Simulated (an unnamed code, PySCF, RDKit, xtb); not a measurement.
# CH4NZn: from the formula to a structure, part 2 of 2

Given the formula CH4NZn (odd number of electrons) and nothing else, which arrangement of the atoms is the most stable in the gas at 298.15 K, and what are its properties?

xtb, the unnamed code and PySCF; isolated molecules.

## (11) c094 at CCSD(T)/def2-SVP

The input, input.yaml:

```yaml
crystal:
  periodic: [false, false, false]
  atoms:
    - {symbol: C, position_ang: [0.575915, 0.082836, 0.542172]}
    - {symbol: "N", position_ang: [-0.678745, 0.340683, 1.181425]}
    - {symbol: Zn, position_ang: [1.847671, 1.757439, 0.644608]}
    - {symbol: H, position_ang: [-1.158007, -0.508851, 1.474443]}
    - {symbol: H, position_ang: [0.549086, -0.214285, -0.526018]}
    - {symbol: H, position_ang: [-1.313513, 0.863285, 0.585191]}
    - {symbol: H, position_ang: [1.151103, -0.672216, 1.102230]}
basis:
  gaussian:
    orbitals: def2-SVP
total_charge: 0
magnetization:
  spin_polarized: true
  initial_magnetization: 1
correlation:
  method: ccsd_t
  frozen_orbitals: {"N": 1, H: 0, Zn: 5, C: 1}
scf:
  omitted_lower_state_checks: [cluster_reference]
```

Run with:

```bash
$ dft run input.yaml --threads 1 --pin off --max-ram 2610MiB --events-out events.jsonl --progress --plain --runs-dir runs
```

The log of the run, shortened:

```text
Warning: RAYON_NUM_THREADS=1 ignored (pool sized by the plan → 1); use --threads N
Functional definition: HF
  name "HF"
[...]
796 factors; integrals over basis functions are off by at most 1.2e-3 eV
[...]
mean field -50941.66889389 eV, -1872.0718023470 hartree, gradient 2.0e-6 eV, S^2 0.783313; 0 other end points of the search recorded, 0 dependent functions left out
7 core orbitals not correlated: weight in the atoms' cores, before any rotation towards them, 1.000 or more for the frozen orbitals, at most 0.000 for the correlated occupied ones
reference -50941.66889389 eV, -1872.0718023470 hartree; 17, 16 occupied and 55, 56 virtual orbitals, 796 factors
second order -18.19008863 eV of doubles, -0.00000000 eV of singles
cycle   1  -17.62481062 eV  change    5.7e-1 eV  update   1.0e-1
[...]
cycle  11  -18.28416408 eV  change    1.1e-5 eV  update   3.1e-5
perturbative correction -0.54399547 eV, -0.0199914649 hartree
Total energy: -50960.49705344 eV, -1872.7637244486 hartree
Checks for a lower state left out: cluster_reference
```

Wall time 33 s (1 thread of Arm Neoverse V1, shared host); peak memory 0.54 GiB.

## (12) Putting it together

Energies in kcal/mol from c318a; G adds the thermal terms to the CCSD(T)/def2-SVP + MP2/def2-TZVPP - MP2/def2-SVP energy. The columns left of the relaxed level are at the tight-binding geometries.

| label | SMILES | spin | GFN2-xTB | HF/STO-3G | r2SCAN-D4/def2-SVP | PBE0-D3(BJ)/def2-SVP | HF/def2-SVP | MP2/def2-SVP | CCSD(T)/def2-SVP + MP2/def2-TZVPP - MP2/def2-SVP | G | share at equilibrium | T1 |
| --- | --- | --- | --- | --- | --- | --- | --- | --- | --- | --- | --- | --- |
| c318a | C[NH][Zn] | doublet | 0.0 | 0.0 | 0.0 | 0.0 | 0.0 | 0.0 | 0.0 | 0.0 | 100.0 % | 0.016 |
| c992 | [CH2][NH][ZnH] | doublet | 14.7 | 43.6 | 18.2 | 11.4 | 11.6 | 12.9 | 12.5 | 8.0 | < 0.1 % | 0.015 |
| c094 | N[CH2][Zn] | doublet | 13.7 | 22.7 | 8.7 | 6.4 | 9.7 | 10.2 | 8.4 | 8.0 | < 0.1 % | 0.013 |

Lowest found: c318a, `C[NH][Zn]`, a doublet of point group C1. Bond lengths: C1–N2 1.445 Å, N2–Zn3 1.899 Å, C1–H4 1.103 Å, C1–H5 1.111 Å, C1–H6 1.108 Å, N2–H7 1.022 Å. Angles: C1–N2–Zn3 119.7°, C1–N2–H7 109.6°, Zn3–N2–H7 110.0°, N2–C1–H4 110.3°, N2–C1–H5 116.4°, N2–C1–H6 110.8°, H4–C1–H5 106.6°, H4–C1–H6 105.8°, H5–C1–H6 106.2°.

```xyz
7

C    -0.7627   -0.5453    1.8969
N    -1.0677    0.1592    0.6724
Zn   -0.7534    2.0288    0.5604
H    -1.2224   -0.0327    2.7591
H     0.3140   -0.6710    2.1397
H    -1.1975   -1.5641    1.8838
H    -0.6278   -0.3178   -0.1170
```

## (13) Density, orbitals and dipole (PBE0/def2-TZVPD)

The input, input.yaml:

```yaml
crystal:
  periodic: [false, false, false]
  atoms:
    - {symbol: C, position_ang: [-0.762722, -0.545268, 1.896936]}
    - {symbol: "N", position_ang: [-1.067675, 0.159196, 0.672351]}
    - {symbol: Zn, position_ang: [-0.753428, 2.028828, 0.560383]}
    - {symbol: H, position_ang: [-1.222357, -0.032653, 2.759143]}
    - {symbol: H, position_ang: [0.313965, -0.670957, 2.139725]}
    - {symbol: H, position_ang: [-1.197532, -1.564145, 1.883847]}
    - {symbol: H, position_ang: [-0.627774, -0.317842, -0.117008]}
basis:
  gaussian:
    orbitals: def2-TZVPD
magnetization:
  spin_polarized: true
  initial_magnetization: 1
hamiltonian:
  xc: {name: PBE0}
output:
  forces: true
  orbitals: {seedname: orbitals}
```

Run with:

```bash
$ dft run input.yaml --threads 1 --pin off --max-ram 2610MiB --events-out events.jsonl --progress --plain --runs-dir runs
```

The log of the run, shortened:

```text
Warning: RAYON_NUM_THREADS=1 ignored (pool sized by the plan → 1); use --threads N
Functional definition: PBE0
  name "PBE0"
[...]
1094 factors; their error is unknown
[...]
mean field -51001.92274578 eV, -1874.2860905627 hartree, gradient 2.6e-5 eV, S^2 0.756126; 0 other end points of the search recorded, 0 dependent functions left out
[...]
reference -51001.92277914 eV, -1874.2860917884 hartree; 24, 23 occupied and 137, 138 virtual orbitals, 1094 factors
Total energy: -51001.92277914 eV, -1874.2860917884 hartree
Atom 0 at    -0.762722    -0.545268     1.896936 Å, force     0.079581    -0.307197     0.569017 eV/Å
Atom 1 at    -1.067675     0.159196     0.672351 Å, force     0.170130    -0.112374    -0.306849 eV/Å
Atom 2 at    -0.753428     2.028828     0.560383 Å, force    -0.009350     0.047138    -0.012147 eV/Å
Atom 3 at    -1.222357    -0.032653     2.759143 Å, force     0.118176    -0.114424    -0.248246 eV/Å
Atom 4 at     0.313965    -0.670957     2.139725 Å, force    -0.307412     0.083968    -0.135976 eV/Å
Atom 5 at    -1.197532    -1.564145     1.883847 Å, force     0.087186     0.276196    -0.051871 eV/Å
Atom 6 at    -0.627774    -0.317842    -0.117008 Å, force    -0.138312     0.126693     0.186072 eV/Å
Dipole moment:     0.153574     0.020658    -0.013284 e Å
```

Wall time 14 s (1 thread of Arm Neoverse V1, shared host).

## (14) Frequencies after a tight-binding relaxation (GFN2-xTB)

The input, start.xyz:

```xyz
7
c318a
C     -0.762722    -0.545268     1.896936
N     -1.067675     0.159196     0.672351
Zn    -0.753428     2.028828     0.560383
H     -1.222357    -0.032653     2.759143
H      0.313965    -0.670957     2.139725
H     -1.197532    -1.564145     1.883847
H     -0.627774    -0.317842    -0.117008
```

Run with:

```bash
$ xtb start.xyz --gfn 2 --ohess tight --uhf 1
```

The log of the run, shortened:

```text
* xtb version 6.7.1
[...]
          :  # basis functions                  16          :
[...]
          :  # electrons                        15          :
[...]
          :  Hamiltonian                  GFN2-xTB          :
[...]
          :  net charge                          0          :
          :  unpaired electrons                  1          :
[...]
   *** convergence criteria satisfied after 11 iterations ***
[...]
   *** GEOMETRY OPTIMIZATION CONVERGED AFTER 8 ITERATIONS ***
[...]
   *** convergence criteria satisfied after 3 iterations ***
[...]
         ::                     SUMMARY                     ::
         :::::::::::::::::::::::::::::::::::::::::::::::::::::
         :: total energy              -7.589213923802 Eh    ::
         :: gradient norm              0.000117509757 Eh/a0 ::
         :: HOMO-LUMO gap              5.984896417851 eV    ::
         ::.................................................::
         :: SCC energy                -7.667638526883 Eh    ::
         :: -> isotropic ES            0.029799706166 Eh    ::
         :: -> anisotropic ES          0.002611412089 Eh    ::
         :: -> anisotropic XC          0.007454041139 Eh    ::
         :: -> dispersion             -0.003359924403 Eh    ::
         :: repulsion energy           0.078424603081 Eh    ::
         :: add. restraining           0.000000000000 Eh    ::
         :: total charge              -0.000000000000 e     ::
         :::::::::::::::::::::::::::::::::::::::::::::::::::::
[...]
         8        1.0000           -0.3044245              -8.2838 (HOMO)
         9                         -0.0844838              -2.2989 (LUMO)
[...]
     #   Z          covCN         q      C6AA      α(0)
     1   6          3.684     0.001    20.762     6.524
     2   7          2.502    -0.390    30.159     8.156
     3  30          0.740     0.200   324.995    43.220
     4   1          0.924     0.027     2.635     2.539
     5   1          0.923     0.005     2.969     2.695
     6   1          0.923     0.033     2.538     2.491
     7   1          0.860     0.124     1.595     1.978
[...]
          | TOTAL ENERGY               -7.589213923794 Eh   |
          | TOTAL ENTHALPY             -7.533174798051 Eh   |
          | TOTAL FREE ENERGY          -7.567024318296 Eh   |
          | GRADIENT NORM               0.000117395451 Eh/α |
[...]
```

## (15) Electronic excitations (TD-B3LYP/def2-SVPD)

The input, job.py:

```python
from pyscf import gto, dft, tdscf

system = gto.Mole()
system.atom = '''
C       -0.762722      -0.545268       1.896936
N       -1.067675       0.159196       0.672351
Zn      -0.753428       2.028828       0.560383
H       -1.222357      -0.032653       2.759143
H        0.313965      -0.670957       2.139725
H       -1.197532      -1.564145       1.883847
H       -0.627774      -0.317842      -0.117008
'''
system.charge = 0
system.spin = 1
system.max_memory = 1860
system.verbose = 3
system.basis = 'def2-svpd'
system.build()

mf = dft.UKS(system)
mf.xc = 'b3lyp'
mf = mf.density_fit(auxbasis='def2-universal-jkfit')
mf.max_cycle = 100
mf.grids.level = 2
mf.kernel()
if not mf.converged:
    mf = mf.newton().run(mf.mo_coeff, mf.mo_occ)

etot = mf.e_tot
print('E = %.10f Eh' % etot)

td = mf.TDA()
td.nstates = 5
td.kernel()
td.analyze()
roots = td.e * 27.211386
osc = td.oscillator_strength()
print('state   eV      nm      f')
for i, (w, f) in enumerate(zip(roots, osc), 1):
    print('%3d %9.4f %8.1f %9.5f' % (i, w, 1239.842 / w, f))
```

Run with:

```bash
$ OMP_NUM_THREADS=1 python job.py
```

The log of the run:

```text
WARN: HOMO -0.165197376592022 >= LUMO -0.165197376592027

converged SCF energy = -1874.35188875156  <S^2> = 0.75476542  2S+1 = 2.0047598
E = -1874.3518887516 Eh
Excitation energies (eV)
[1.8551661  3.44094164 3.73164463 4.31785119 4.35587336]

** Excitation energies and oscillator strengths **
state   eV      nm      f
  1    1.8552    668.3   0.03701
  2    3.4409    360.3   0.08161
  3    3.7316    332.3   0.09184
  4    4.3179    287.1   0.04640
  5    4.3559    284.6   0.01041
```

The roots found:

| excited state | energy (eV) | strength |
| --- | --- | --- |
| 1 | 1.855 | 0.0370 |
| 2 | 3.441 | 0.0816 |
| 3 | 3.732 | 0.0918 |
| 4 | 4.318 | 0.0464 |
| 5 | 4.356 | 0.0104 |

## (16) The cation at the same geometry (PBE0/def2-TZVPD)

input.yaml, as its differences from that of step 13:

```diff
@@ -11,11 +11,4 @@
 basis:
-  gaussian:
-    orbitals: def2-TZVPD
-magnetization:
-  spin_polarized: true
-  initial_magnetization: 1
-hamiltonian:
-  xc: {name: PBE0}
-output:
-  forces: true
-  orbitals: {seedname: orbitals}
+  gaussian: {orbitals: def2-TZVPD}
+hamiltonian: {xc: {name: PBE0}}
+total_charge: 1
```

Run with:

```bash
$ dft run input.yaml --threads 1 --pin off --max-ram 2610MiB --events-out events.jsonl --progress --plain --runs-dir runs
```

The log of the run:

```text
Warning: RAYON_NUM_THREADS=1 ignored (pool sized by the plan → 1); use --threads N
Functional definition: PBE0
  name "PBE0"
  parameter a = 0.25
  parameter kappa = 0.804
  parameter beta = 0.06672455060314922
  exchange = (1 - a)*pbe_x(kappa = kappa, mu = beta*pi^2/3) + a*exact_x
  correlation = pbe_c(beta = beta)
1094 factors; their error is unknown
mean field evaluation 1: about -50969.5191 eV, gradient 1.1e2 eV
mean field evaluation 2: about -50770.8409 eV, gradient 2.3e2 eV
mean field evaluation 4: about -50992.8948 eV, gradient 2.5e1 eV
mean field evaluation 8: about -50994.1523 eV, gradient 2.6e-1 eV
mean field evaluation 16: about -50994.2437 eV, gradient 4.2e-4 eV
mean field -50994.24365755 eV, -1874.0038892750 hartree, gradient 1.7e-5 eV, S^2 0.000000; 0 other end points of the search recorded, 0 dependent functions left out
reference -50994.24369051 eV, -1874.0038904865 hartree; 23, 23 occupied and 138, 138 virtual orbitals, 1094 factors
Total energy: -50994.24369051 eV, -1874.0038904865 hartree
```

Wall time 5.4 s (1 thread of Arm Neoverse V1, shared host).

Difference from the parent: 7.68 eV. Only this spin of the product was run; a higher spin can lie lower.

## (17) The anion at the same geometry (PBE0/def2-TZVPD)

The input, input.yaml:

```yaml
crystal:
  periodic: [false, false, false]
  atoms:
    - {symbol: C, position_ang: [-0.762722, -0.545268, 1.896936]}
    - {symbol: N, position_ang: [-1.067675, 0.159196, 0.672351]}
    - {symbol: Zn, position_ang: [-0.753428, 2.028828, 0.560383]}
    - {symbol: H, position_ang: [-1.222357, -0.032653, 2.759143]}
    - {symbol: H, position_ang: [0.313965, -0.670957, 2.139725]}
    - {symbol: H, position_ang: [-1.197532, -1.564145, 1.883847]}
    - {symbol: H, position_ang: [-0.627774, -0.317842, -0.117008]}
basis:
  gaussian:
    orbitals: def2-TZVPD
hamiltonian:
  xc: pbe0
scf:
  lower_state_search: "off"
total_charge: -1
```

Run with:

```bash
$ dft run input.yaml --threads 1 --pin off --max-ram 2610MiB --events-out events.jsonl --progress --plain --runs-dir runs
```

The log of the run, shortened:

```text
Warning: RAYON_NUM_THREADS=1 ignored (pool sized by the plan → 1); use --threads N
Functional definition: PBE0
  name "PBE0"
[...]
1094 factors; their error is unknown
[...]
mean field -51002.85277316 eV, -1874.3202684384 hartree, gradient 3.3e-6 eV, S^2 0.000000; 0 other end points of the search recorded, 0 dependent functions left out
reference -51002.85283796 eV, -1874.3202708197 hartree; 24, 24 occupied and 137, 137 virtual orbitals, 1094 factors
Total energy: -51002.85283796 eV, -1874.3202708197 hartree
Checks for a lower state left out: stability, starts, cluster_reference, orbital_swaps, neighbouring_geometries, increment
```

Wall time 3.3 s (1 thread of Arm Neoverse V1, shared host).

Parent less the species with the added electron: 0.93 eV.

## (18) The quartet at the same geometry (PBE0/def2-TZVPD)

input.yaml, as its differences from that of step 17:

```diff
@@ -11,8 +11,4 @@
 basis:
-  gaussian:
-    orbitals: def2-TZVPD
-hamiltonian:
-  xc: pbe0
-scf:
-  lower_state_search: "off"
-total_charge: -1
+  gaussian: {orbitals: def2-TZVPD}
+magnetization: {spin_polarized: true, initial_magnetization: 3}
+hamiltonian: {xc: pbe0}
```

Run with:

```bash
$ dft run input.yaml --threads 1 --pin off --max-ram 2610MiB --events-out events.jsonl --progress --plain --runs-dir runs
```

The log of the run:

```text
Warning: RAYON_NUM_THREADS=1 ignored (pool sized by the plan → 1); use --threads N
Functional definition: PBE0
  name "PBE0"
  parameter a = 0.25
  parameter kappa = 0.804
  parameter beta = 0.06672455060314922
  exchange = (1 - a)*pbe_x(kappa = kappa, mu = beta*pi^2/3) + a*exact_x
  correlation = pbe_c(beta = beta)
1094 factors; their error is unknown
mean field evaluation 1: about -50986.3302 eV, gradient 5.0e1 eV
mean field evaluation 2: about -50958.1263 eV, gradient 9.8e1 eV
mean field evaluation 4: about -50997.5488 eV, gradient 8.4e0 eV
mean field evaluation 8: about -50997.8410 eV, gradient 7.4e-2 eV
mean field evaluation 16: about -50997.9316 eV, gradient 5.5e-3 eV
mean field evaluation 32: about -50997.9316 eV, gradient 2.2e-5 eV
mean field -50997.93163736 eV, -1874.1394200332 hartree, gradient 8.7e-6 eV, S^2 3.756600; 5 other end points of the search recorded, 0 dependent functions left out
reference -50997.93169064 eV, -1874.1394219913 hartree; 25, 22 occupied and 136, 139 virtual orbitals, 1094 factors
Total energy: -50997.93169064 eV, -1874.1394219913 hartree
```

It took 37 s on 1 thread of Arm Neoverse V1, shared host; peak memory 0.58 GiB.

It lies 3.99 eV above the doublet.

## (19) Stability of the SCF solution (PBE0/def2-SVP)

The input, calc.py:

```python
from pyscf import gto, dft

system = gto.Mole()
system.atom = '''
C   -0.762722  -0.545268   1.896936
N   -1.067675   0.159196   0.672351
Zn  -0.753428   2.028828   0.560383
H   -1.222357  -0.032653   2.759143
H    0.313965  -0.670957   2.139725
H   -1.197532  -1.564145   1.883847
H   -0.627774  -0.317842  -0.117008
'''
system.spin = 1
system.max_memory = 1860
system.basis = 'def2-svp'
system.verbose = 3
system.build()

mf = dft.UKS(system, xc='pbe0')
mf = mf.density_fit(auxbasis='def2-universal-jkfit')
mf.grids.level = 3
mf.max_cycle = 100
mf.kernel()
if not mf.converged:
    mf = mf.newton().run(mf.mo_coeff, mf.mo_occ)

e_final = mf.e_tot
print('Final energy', e_final)
mo_i, mo_e, stable_i, stable_e = mf.stability(internal=True, external=True, return_status=True)
print('stable: internal', stable_i, 'external', stable_e)
```

Run with:

```bash
$ OMP_NUM_THREADS=1 python calc.py
```

The log of the run:

```text
WARN: HOMO -0.162151702013341 >= LUMO -0.162151702013338

converged SCF energy = -1873.91610792564  <S^2> = 0.7553351  2S+1 = 2.005328
Final energy -1873.916107925637
<class 'pyscf.df.df_jk.DFUKS'> wavefunction is stable in the internal stability analysis
<class 'pyscf.df.df_jk.DFUKS'> wavefunction is stable in the real -> complex stability analysis
<class 'pyscf.df.df_jk.DFUKS'> wavefunction has an UHF/UKS -> GHF/GKS instability
stable: internal True external False
```

The stability test raises a flag; for an open shell a flag towards a general spinor solution can be the free rotation of the spin.

## (20) Outcome

The summary covers parts 1 to 2.

```
                                                       quantity                                                                     value
                                         lowest structure found                                                    C[NH][Zn], doublet, C1
                                                  next finalist                         [CH2][NH][ZnH], doublet, 8.0 kcal/mol higher in G
                      share at equilibrium, among the finalists                                                                   100.0 %
                                                         funnel  28 starts, 15 minima at GFN2-xTB, 11 screening runs, 4 relaxed, 3 ranked
harmonic wavenumbers, lowest and highest (PBE0-D3(BJ)/def2-SVP)                                                         176 and 3526 cm⁻¹
                            rotational constants, same geometry                                                1.361, 0.1307, 0.1228 cm⁻¹
                                dipole moment (PBE0/def2-TZVPD)                                                                    0.75 D
           HOMO energy (highest over α and β) (PBE0/def2-TZVPD)                                                                  -5.57 eV
            LUMO energy (lowest over α and β) (PBE0/def2-TZVPD)                                                                  -2.61 eV
                         lowest excitation (TD-B3LYP/def2-SVPD)                                                       1.86 eV (f = 0.037)
                   strongest of the states computed, same level                                                       3.73 eV (f = 0.092)
             vertical ionisation energy (to the singlet cation)                                                                   7.68 eV
                                     vertical electron affinity                                                                   0.93 eV
                                  vertical quartet less doublet                                                                  +3.99 eV
```

In words: The search ends on `C[NH][Zn]`. The margin of 8.0 kcal/mol over the next finalist is beyond the usual error of the last level; it says nothing of structures that weren't ranked. GFN2-xTB, HF/STO-3G, r2SCAN-D4/def2-SVP, PBE0-D3(BJ)/def2-SVP, HF/def2-SVP and MP2/def2-SVP already put its bonding pattern lowest among the structures in one piece. The stability test raises a flag; for an open shell a flag towards a general spinor solution can be the free rotation of the spin. The search is not exhaustive (a finite list of starts, one conformer a finalist), so a lower isomer can't be ruled out. Patterns outside the rules of the enumeration were met only by chance.
